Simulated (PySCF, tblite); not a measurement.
# C6H12O3S, a cluster of ions as drawn: infrared bands, interaction energy, NMR shifts and core binding energies, part 2 of 4

tblite 0.8.0 and PySCF 2.14.0. Atoms count from 0, parts from 1.

## 5. Nuclear shieldings: PBE0/pcSseg-1

Job settings and geometry (Å):

```
{"job": {"kind": "nmr", "xc": "PBE0", "basis": "pcSseg-1"}, "charge": 0, "multiplicity": 1, "parts": [{"atoms": "0-13", "charge": 1, "multiplicity": 1}, {"atoms": "14-21", "charge": -1, "multiplicity": 1}]}
C      1.655660    -1.291383     0.611694
C      0.883383    -0.008748     0.602128
C     -0.308107     0.178834     0.040378
C     -0.983000     1.516614     0.088915
C     -1.060965    -0.893899    -0.690780
H      2.671273    -1.132005     0.236127
H      1.159334    -2.061107     0.018025
H      1.368138     0.808466     1.120639
H     -1.175575     1.871195    -0.922815
H     -0.375320     2.254218     0.606663
H     -1.944497     1.434362     0.595277
H     -0.611030    -1.072825    -1.666741
H     -2.094003    -0.593475    -0.845604
H     -1.046412    -1.829421    -0.135009
C     -0.328418    -1.249607     3.394409
S      0.584450    -2.568315     2.575846
O     -0.222593    -3.120490     1.527729
O      1.829448    -1.795351     1.936340
O      1.104303    -3.442639     3.573068
H     -0.676655    -0.559867     2.638218
H     -1.155989    -1.707659     3.918729
H      0.351309    -0.775419     4.087941
```

Method: GIAO PBE0/pcSseg-1 NMR shielding, non-relativistic, gas phase.

Log:

```text
coarse grid: 18840 points
cycle   1  E = -858.5475976544  dE =  2.126e+00  |g| = 1.215e+00  |ddm| = 4.374e+00
cycle   2  E = -858.0784244371  dE =  4.692e-01  |g| = 2.033e+00  |ddm| = 2.343e+00
cycle   3  E = -858.8043265235  dE = -7.259e-01  |g| = 2.447e-01  |ddm| = 1.620e+00
cycle   4  E = -858.8155708008  dE = -1.124e-02  |g| = 8.840e-02  |ddm| = 2.434e-01
cycle   5  E = -858.8167206155  dE = -1.150e-03  |g| = 3.428e-02  |ddm| = 7.391e-02
cycle   6  E = -858.8169688429  dE = -2.482e-04  |g| = 5.333e-03  |ddm| = 3.101e-02
cycle   7  E = -858.8169746519  dE = -5.809e-06  |g| = 2.157e-03  |ddm| = 6.629e-03
final grid: 177088 points
cycle   8  E = -858.9119347706  dE = -5.565e-05  |g| = 1.427e-02  |ddm| = 4.513e-02
cycle   9  E = -858.9118896385  dE =  4.513e-05  |g| = 2.044e-02  |ddm| = 2.791e-02
cycle  10  E = -858.9119770914  dE = -8.745e-05  |g| = 2.713e-03  |ddm| = 1.734e-02
cycle  11  E = -858.9119785916  dE = -1.500e-06  |g| = 4.698e-04  |ddm| = 2.335e-03
cycle  12  E = -858.9119786224  dE = -3.074e-08  |g| = 2.648e-04  |ddm| = 5.284e-04
cycle  13  E = -858.9119786350  dE = -1.265e-08  |g| = 4.417e-05  |ddm| = 2.138e-04
cycle  14  E = -858.9119786353  dE = -3.083e-10  |g| = 2.007e-05  |ddm| = 5.340e-05
converged SCF energy = -858.9119786353

GIAO shielding tensors (ppm)
atom      isotropic    diamagn.    paramagn.     s11        s22        s33       span
  0 C      120.682     253.796    -133.114     91.216    107.832    162.999     71.783
  1 C       59.975     260.040    -200.065    -43.500     84.988    138.436    181.936
  2 C       33.902     264.634    -230.733    -80.602     20.949    161.357    241.959
  3 C      156.685     249.301     -92.615    134.394    149.260    186.402     52.007
  4 C      168.030     250.875     -82.846    156.098    160.560    187.431     31.333
  5 H       27.215      31.418      -4.203     22.430     26.543     32.671     10.241
  6 H       26.465      35.358      -8.894     24.097     26.052     29.246      5.148
  7 H       26.082      37.130     -11.048     22.925     26.527     28.793      5.868
  8 H       29.610      31.053      -1.443     25.840     27.652     35.338      9.498
  9 H       29.921      32.398      -2.477     25.844     28.894     35.025      9.181
 10 H       29.807      31.051      -1.243     26.670     28.150     34.602      7.931
 11 H       29.863      32.015      -2.152     25.875     27.549     36.165     10.291
 12 H       30.479      32.072      -1.593     26.354     29.628     35.456      9.101
 13 H       28.229      32.924      -4.695     21.876     27.795     35.015     13.139
 14 C      138.941     255.558    -116.617    111.609    119.897    185.317     73.708
 15 S      191.113    1049.910    -858.797     43.104    168.281    361.953    318.849
 16 O      111.284     405.633    -294.348     76.310    115.442    142.100     65.789
 17 O      142.687     402.933    -260.247     32.989    129.524    265.547    232.558
 18 O      101.710     388.126    -286.416     61.540     96.155    147.434     85.895
 19 H       28.896      36.436      -7.540     23.900     29.100     33.687      9.787
 20 H       28.981      26.832       2.149     25.804     26.951     34.189      8.385
 21 H       29.197      29.121       0.076     26.265     27.093     34.233      7.968

== part 1 alone, relaxed ==
coarse grid: 11016 points
cycle   1  E = -195.3065495887  dE =  7.190e-01  |g| = 3.365e-01  |ddm| = 3.185e+00
cycle   2  E = -195.2949597047  dE =  1.159e-02  |g| = 4.105e-01  |ddm| = 6.406e-01
cycle   3  E = -195.3323054375  dE = -3.735e-02  |g| = 8.353e-02  |ddm| = 3.170e-01
cycle   4  E = -195.3339571258  dE = -1.652e-03  |g| = 3.397e-02  |ddm| = 9.153e-02
cycle   5  E = -195.3342721853  dE = -3.151e-04  |g| = 6.840e-03  |ddm| = 3.058e-02
cycle   6  E = -195.3342837518  dE = -1.157e-05  |g| = 1.290e-03  |ddm| = 6.191e-03
cycle   7  E = -195.3342841189  dE = -3.671e-07  |g| = 3.700e-04  |ddm| = 1.291e-03
final grid: 104392 points
cycle   8  E = -195.3641214656  dE = -3.165e-05  |g| = 6.635e-03  |ddm| = 2.699e-02
cycle   9  E = -195.3641223576  dE = -8.920e-07  |g| = 6.429e-03  |ddm| = 1.055e-02
cycle  10  E = -195.3641331056  dE = -1.075e-05  |g| = 6.226e-04  |ddm| = 5.393e-03
cycle  11  E = -195.3641331905  dE = -8.494e-08  |g| = 2.694e-04  |ddm| = 7.110e-04
cycle  12  E = -195.3641332108  dE = -2.027e-08  |g| = 3.951e-05  |ddm| = 2.355e-04
cycle  13  E = -195.3641332112  dE = -3.335e-10  |g| = 1.680e-05  |ddm| = 4.817e-05
converged SCF energy = -195.3641332112

GIAO shielding tensors (ppm)
atom      isotropic    diamagn.    paramagn.     s11        s22        s33       span
  0 C       -0.976     255.845    -256.821   -117.668    -58.582    173.321    290.988
  1 C       37.507     256.212    -218.706    -67.620     26.205    153.936    221.556
  2 C      -92.317     264.644    -356.961   -245.316   -191.242    159.608    404.924
  3 C      141.605     250.209    -108.604    110.571    147.076    167.168     56.597
  4 C      149.443     250.158    -100.715    111.242    165.698    171.390     60.148
  5 H       22.956      27.260      -4.304     19.366     23.160     26.340      6.974
  6 H       22.745      30.819      -8.073     17.551     23.271     27.414      9.863
  7 H       23.579      31.890      -8.311     20.803     21.873     28.060      7.257
  8 H       27.883      27.801       0.082     24.485     26.202     32.960      8.475
  9 H       27.846      28.500      -0.654     24.240     26.675     32.623      8.382
 10 H       27.950      29.159      -1.209     24.255     28.319     31.277      7.023
 11 H       27.732      30.620      -2.889     23.382     27.392     32.421      9.039
 12 H       27.822      28.549      -0.726     23.950     27.441     32.076      8.127
 13 H       28.234      27.967       0.266     24.510     26.252     33.938      9.428

== part 2 alone, relaxed ==
coarse grid: 7832 points
cycle   1  E = -662.9631719714  dE =  1.336e+00  |g| = 1.299e+00  |ddm| = 2.893e+00
cycle   2  E = -662.5377647814  dE =  4.254e-01  |g| = 2.033e+00  |ddm| = 2.565e+00
cycle   3  E = -663.2540488769  dE = -7.163e-01  |g| = 1.627e-01  |ddm| = 1.685e+00
cycle   4  E = -663.2600487457  dE = -6.000e-03  |g| = 4.342e-02  |ddm| = 1.726e-01
cycle   5  E = -663.2604744513  dE = -4.257e-04  |g| = 1.232e-02  |ddm| = 3.909e-02
cycle   6  E = -663.2605096004  dE = -3.515e-05  |g| = 1.842e-03  |ddm| = 1.322e-02
cycle   7  E = -663.2605102218  dE = -6.214e-07  |g| = 2.112e-04  |ddm| = 1.594e-03
final grid: 72696 points
cycle   8  E = -663.3233945278  dE = -1.323e-05  |g| = 1.008e-02  |ddm| = 1.736e-02
cycle   9  E = -663.3233744389  dE =  2.009e-05  |g| = 1.419e-02  |ddm| = 1.818e-02
cycle  10  E = -663.3234134006  dE = -3.896e-05  |g| = 1.440e-03  |ddm| = 1.114e-02
cycle  11  E = -663.3234137713  dE = -3.707e-07  |g| = 1.837e-04  |ddm| = 1.185e-03
cycle  12  E = -663.3234137790  dE = -7.655e-09  |g| = 6.958e-05  |ddm| = 2.138e-04
cycle  13  E = -663.3234137799  dE = -8.831e-10  |g| = 2.479e-05  |ddm| = 6.139e-05
converged SCF energy = -663.3234137799

GIAO shielding tensors (ppm)
atom      isotropic    diamagn.    paramagn.     s11        s22        s33       span
  0 C      141.190     256.001    -114.810    119.019    119.044    185.508     66.488
  1 S      190.052    1049.566    -859.514     44.245    262.886    263.025    218.780
  2 O      102.836     402.926    -300.090     67.593     87.001    153.914     86.321
  3 O      102.816     402.928    -300.112     67.541     86.991    153.917     86.377
  4 O      102.817     402.924    -300.107     67.481     86.998    153.972     86.491
  5 H       30.077      32.498      -2.420     27.633     28.527     34.072      6.439
  6 H       30.080      32.498      -2.419     27.636     28.527     34.076      6.441
  7 H       30.080      32.499      -2.420     27.636     28.529     34.075      6.439
```

Wall time 2.2 min (1 thread of Arm Neoverse N1, shared host); peak memory 1.1 GiB.

The references, computed at this level on geometries of the same kind, shield at (ppm): ¹H TMS 31.72, ¹³C TMS 186.9, ¹⁷O H2O 336.1, ³³S CS2 504. Their shielding less the atom's gives the shift. The references are single molecules in the gas phase, so shifts against H2O, NH3, PH3, H3PO4 or CFCl3 are not on the usual liquid scales and can be off by tens of ppm.

```
atoms                          environment  σ (ppm)  δ (ppm)
   C2                 carbon bonded to 3 C     33.9    153.0
   C1              carbon bonded to 2 C, H     60.0    127.0
   C0           carbon bonded to C, O, 2 H    120.7     66.2
  C14              carbon bonded to S, 3 H    138.9     48.0
   C3              carbon bonded to C, 3 H    156.7     30.2
   C4              carbon bonded to C, 3 H    168.0     18.9
   H7   hydrogen on a carbon bonded to 2 C    26.08     5.64
   H6  hydrogen on a carbon bonded to C, O    26.46     5.25
   H5  hydrogen on a carbon bonded to C, O    27.21     4.50
  H13     hydrogen on a carbon bonded to C    28.23     3.49
  H19     hydrogen on a carbon bonded to S    28.90     2.82
  H20     hydrogen on a carbon bonded to S    28.98     2.74
  H21     hydrogen on a carbon bonded to S    29.20     2.52
   H8     hydrogen on a carbon bonded to C    29.61     2.11
  H10     hydrogen on a carbon bonded to C    29.81     1.91
  H11     hydrogen on a carbon bonded to C    29.86     1.85
   H9     hydrogen on a carbon bonded to C    29.92     1.80
  H12     hydrogen on a carbon bonded to C    30.48     1.24
  S15              sulfur bonded to C, 3 O      191      313
  O18                   oxygen bonded to S    101.7    234.4
  O16                   oxygen bonded to S    111.3    224.8
  O17                oxygen bonded to C, S    142.7    193.4
```

Charges from the same density, by scheme (e):

```
atoms  Mulliken    IAO  Hirshfeld  ESP fit
   C0      0.12  -0.07       0.00     0.13
   C1     -0.19  -0.22      -0.08    -0.49
   C2     -0.44   0.05       0.03     0.38
   C3     -0.15  -0.42      -0.12    -0.63
   C4     -0.19  -0.45      -0.12    -0.50
  C14     -0.37  -0.64      -0.12    -0.65
  S15      1.12   2.17       0.56     1.16
  O16     -0.54  -0.88      -0.28    -0.53
  O17     -0.54  -0.60      -0.14    -0.39
  O18     -0.50  -0.86      -0.31    -0.52
```

Mayer bond orders: C0–C1 1.08, C1–C2 1.83, C2–C3 1.07, C2–C4 1.06, C14–S15 0.96, S15–O16 1.70, S15–O17 0.94, S15–O18 1.83, C0–O17 0.83.

Against the parts alone, each relaxed by itself:

```
atom  σ alone (ppm)  σ in the cluster  shift on binding (ppm)
  C2         -92.32             33.90                 -126.22
  C0          -0.98            120.68                 -121.66
 O17         102.82            142.69                  -39.87
  C1          37.51             59.97                  -22.47
  C4         149.44            168.03                  -18.59
  H5          22.96             27.21                   -4.26
  H6          22.75             26.46                   -3.72
 H12          27.82             30.48                   -2.66
  H7          23.58             26.08                   -2.50
```

## 6. Core-electron binding energies: SCAN, X2C

The job, as its differences from that of step 5:

```diff
@@ -1,2 +1,2 @@
-{"job": {"kind": "nmr", "xc": "PBE0", "basis": "pcSseg-1"}, "charge": 0, "multiplicity": 1, "parts": [{"atoms": "0-13", "charge": 1, "multiplicity": 1}, {"atoms": "14-21", "charge": -1, "multiplicity": 1}]}
+{"job": {"kind": "xps", "holes": 3}, "charge": 0, "multiplicity": 1, "parts": [{"atoms": "0-13", "charge": 1, "multiplicity": 1}, {"atoms": "14-21", "charge": -1, "multiplicity": 1}]}
 C      1.655660    -1.291383     0.611694
```

With the program's defaults for keys left out, this is: delta-SCF UKS SCAN, pcX-2 on the ionised atom, pcseg-1 elsewhere, spin-free X2C.

Log:

```text
ground state, core basis on atom 0 (C), 235 functions
  cycle   1  E = -860.28921785  |g| = 1.20e+00
  cycle   2  E = -859.50814205  |g| = 2.34e+00
  cycle   3  E = -860.54439700  |g| = 3.83e-01
  cycle   4  E = -860.57494836  |g| = 1.29e-01
  cycle   5  E = -860.57720148  |g| = 6.86e-02
  cycle   6  E = -860.57824446  |g| = 1.31e-02
  cycle   7  E = -860.57827622  |g| = 6.40e-03
  cycle   8  E = -860.57828631  |g| = 2.40e-03
  cycle   9  E = -860.57828753  |g| = 7.58e-04
  cycle  10  E = -860.57828440  |g| = 3.37e-04
  E(ground) = -860.62318398 Eh
hole in C 1s of atom 0
  cycle   1  E = -849.26458997  |g| = 1.51e+00
  cycle   2  E = -846.53060282  |g| = 2.74e+00
  cycle   3  E = -849.39589061  |g| = 1.01e+00
  cycle   4  E = -849.72988863  |g| = 5.17e-01
  cycle   5  E = -849.82060358  |g| = 1.53e-01
  cycle   6  E = -849.82899985  |g| = 5.41e-02
  cycle   7  E = -849.82998910  |g| = 3.09e-02
  cycle   8  E = -849.83035467  |g| = 9.39e-03
  cycle   9  E = -849.83040099  |g| = 4.29e-03
  cycle  10  E = -849.83041520  |g| = 2.66e-03
  cycle  11  E = -849.83042234  |g| = 1.78e-03
  cycle  12  E = -849.83042365  |g| = 7.01e-04
  cycle  13  E = -849.83042362  |g| = 3.90e-04
  E(ion) = -849.87429959 Eh   <S^2> = 0.7744   hole on atom = 1.000   binding energy = 292.492 eV
ground state, core basis on atom 4 (C), 235 functions
  cycle   1  E = -860.57477242  |g| = 5.79e-02
  cycle   2  E = -860.57472465  |g| = 2.49e-02
  cycle   3  E = -860.57470127  |g| = 2.75e-02
  cycle   4  E = -860.57483985  |g| = 8.88e-03
  cycle   5  E = -860.57485515  |g| = 9.19e-04
  cycle   6  E = -860.57485686  |g| = 4.08e-04
  E(ground) = -860.62047710 Eh
hole in C 1s of atom 4
  cycle   1  E = -849.33269763  |g| = 1.51e+00
  cycle   2  E = -848.65804822  |g| = 1.80e+00
  cycle   3  E = -849.79910683  |g| = 4.42e-01
  cycle   4  E = -849.81471555  |g| = 3.88e-01
  cycle   5  E = -849.89274164  |g| = 6.73e-02
  cycle   6  E = -849.89382516  |g| = 4.47e-02
  cycle   7  E = -849.89454291  |g| = 1.45e-02
  cycle   8  E = -849.89462619  |g| = 5.54e-03
  cycle   9  E = -849.89464402  |g| = 2.16e-03
  cycle  10  E = -849.89464654  |g| = 1.77e-03
  cycle  11  E = -849.89464844  |g| = 8.92e-04
  cycle  12  E = -849.89465110  |g| = 5.94e-04
  cycle  13  E = -849.89465121  |g| = 4.87e-04
  E(ion) = -849.93909062 Eh   <S^2> = 0.7673   hole on atom = 1.000   binding energy = 290.655 eV
ground state, core basis on atom 17 (O), 235 functions
  cycle   1  E = -860.60835625  |g| = 1.00e-01
  cycle   2  E = -860.60715314  |g| = 9.23e-02
  cycle   3  E = -860.60782679  |g| = 7.04e-02
  cycle   4  E = -860.60870710  |g| = 1.37e-02
  cycle   5  E = -860.60874907  |g| = 3.28e-03
  cycle   6  E = -860.60874978  |g| = 7.99e-04
  cycle   7  E = -860.60875115  |g| = 2.77e-04
  E(ground) = -860.65195401 Eh
hole in O 1s of atom 17
  cycle   1  E = -839.95069502  |g| = 2.24e+00
  cycle   2  E = -838.17146643  |g| = 2.83e+00
  cycle   3  E = -840.38276656  |g| = 9.57e-01
  cycle   4  E = -840.63192590  |g| = 6.34e-01
  cycle   5  E = -840.77967526  |g| = 2.01e-01
  cycle   6  E = -840.79646393  |g| = 5.85e-02
  cycle   7  E = -840.79778157  |g| = 2.10e-02
  cycle   8  E = -840.79791804  |g| = 1.29e-02
  cycle   9  E = -840.79798175  |g| = 4.60e-03
  cycle  10  E = -840.79799069  |g| = 2.13e-03
  cycle  11  E = -840.79799239  |g| = 8.98e-04
  cycle  12  E = -840.79799318  |g| = 3.41e-04
  E(ion) = -840.84158967 Eh   <S^2> = 0.7659   hole on atom = 1.000   binding energy = 539.067 eV

== part 1 alone, relaxed ==
ground state, core basis on atom 0 (C), 146 functions
  cycle   1  E = -195.54096610  |g| = 4.15e-01
  cycle   2  E = -195.50264644  |g| = 5.54e-01
  cycle   3  E = -195.57222975  |g| = 1.88e-01
  cycle   4  E = -195.58285243  |g| = 4.80e-02
  cycle   5  E = -195.58343753  |g| = 1.88e-02
  cycle   6  E = -195.58353038  |g| = 3.16e-03
  cycle   7  E = -195.58353174  |g| = 1.29e-03
  cycle   8  E = -195.58353145  |g| = 5.06e-04
  cycle   9  E = -195.58353125  |g| = 5.53e-05
  E(ground) = -195.59254003 Eh
hole in C 1s of atom 0
  cycle   1  E = -184.09254249  |g| = 1.50e+00
  cycle   2  E = -182.73715737  |g| = 2.06e+00
  cycle   3  E = -184.52369361  |g| = 5.17e-01
  cycle   4  E = -184.62776130  |g| = 2.91e-01
  cycle   5  E = -184.67621600  |g| = 1.02e-01
  cycle   6  E = -184.68216568  |g| = 3.78e-02
  cycle   7  E = -184.68328308  |g| = 1.38e-02
  cycle   8  E = -184.68362724  |g| = 1.24e-02
  cycle   9  E = -184.68383716  |g| = 8.98e-03
  cycle  10  E = -184.68427003  |g| = 8.03e-03
  cycle  11  E = -184.68442206  |g| = 4.53e-03
  cycle  12  E = -184.68446335  |g| = 2.82e-03
  cycle  13  E = -184.68446679  |g| = 1.36e-03
  cycle  14  E = -184.68446697  |g| = 8.35e-04
  cycle  15  E = -184.68446763  |g| = 4.80e-04
  E(ion) = -184.69199989 Eh   <S^2> = 0.9376   hole on atom = 1.000   binding energy = 296.619 eV
ground state, core basis on atom 4 (C), 146 functions
  cycle   1  E = -195.58176806  |g| = 5.86e-02
  cycle   2  E = -195.58146753  |g| = 3.74e-02
  cycle   3  E = -195.58121186  |g| = 4.57e-02
  cycle   4  E = -195.58184871  |g| = 1.28e-02
  cycle   5  E = -195.58189427  |g| = 7.05e-04
  cycle   6  E = -195.58189472  |g| = 2.20e-04
  E(ground) = -195.59087556 Eh
hole in C 1s of atom 4
  cycle   1  E = -184.13705885  |g| = 1.50e+00
  cycle   2  E = -183.48785885  |g| = 1.76e+00
  cycle   3  E = -184.55149319  |g| = 4.92e-01
  cycle   4  E = -184.50673752  |g| = 5.35e-01
  cycle   5  E = -184.68962231  |g| = 6.98e-02
  cycle   6  E = -184.69199102  |g| = 3.24e-02
  cycle   7  E = -184.69255329  |g| = 9.23e-03
  cycle   8  E = -184.69259796  |g| = 3.65e-03
  cycle   9  E = -184.69260623  |g| = 1.40e-03
  cycle  10  E = -184.69260783  |g| = 7.42e-04
  cycle  11  E = -184.69260788  |g| = 4.27e-04
  E(ion) = -184.70051275 Eh   <S^2> = 0.7659   hole on atom = 1.000   binding energy = 296.342 eV

== part 2 alone, relaxed ==
ground state, core basis on atom 3 (O), 120 functions
  cycle   1  E = -664.50346989  |g| = 1.33e+00
  cycle   2  E = -663.66148835  |g| = 2.50e+00
  cycle   3  E = -664.81014745  |g| = 2.82e-01
  cycle   4  E = -664.82692507  |g| = 1.16e-01
  cycle   5  E = -664.82862147  |g| = 7.22e-02
  cycle   6  E = -664.82957125  |g| = 1.27e-02
  cycle   7  E = -664.82959512  |g| = 6.39e-03
  cycle   8  E = -664.82960625  |g| = 5.55e-04
  cycle   9  E = -664.82960626  |g| = 1.40e-04
  E(ground) = -664.86040827 Eh
hole in O 1s of atom 3
  cycle   1  E = -644.46279638  |g| = 2.23e+00
  cycle   2  E = -643.65044850  |g| = 2.42e+00
  cycle   3  E = -645.06533701  |g| = 7.78e-01
  cycle   4  E = -645.17114246  |g| = 5.67e-01
  cycle   5  E = -645.28781323  |g| = 9.09e-02
  cycle   6  E = -645.29080227  |g| = 3.51e-02
  cycle   7  E = -645.29143113  |g| = 8.45e-03
  cycle   8  E = -645.29144886  |g| = 5.93e-03
  cycle   9  E = -645.29146082  |g| = 2.94e-03
  cycle  10  E = -645.29146529  |g| = 5.75e-04
  cycle  11  E = -645.29146525  |g| = 1.36e-04
  E(ion) = -645.32414523 Eh   <S^2> = 0.7641   hole on atom = 1.000   binding energy = 531.609 eV
```

It took 3.8 min on 1 thread of Arm Neoverse N1, shared host; peak memory 0.52 GiB.

The holes in one table. −ε is the ground-state orbital energy:

```
      hole  stands for                 environment  ΔSCF (eV)  −ε (eV)   ⟨S²⟩
 C1s on C0          C0  carbon bonded to C, O, 2 H     292.49    275.5  0.774
 C1s on C4          C4     carbon bonded to C, 3 H     290.66    273.6  0.767
O1s on O17         O17       oxygen bonded to C, S     539.07    518.1  0.766
```

Against the parts alone, each relaxed by itself:

```
      hole  alone (eV)  in the cluster  change (eV)
 C1s on C4      296.34          290.66        -5.69
O1s on O17      531.61          539.07        +7.46
```

(Part 2 of 4 ends here.)
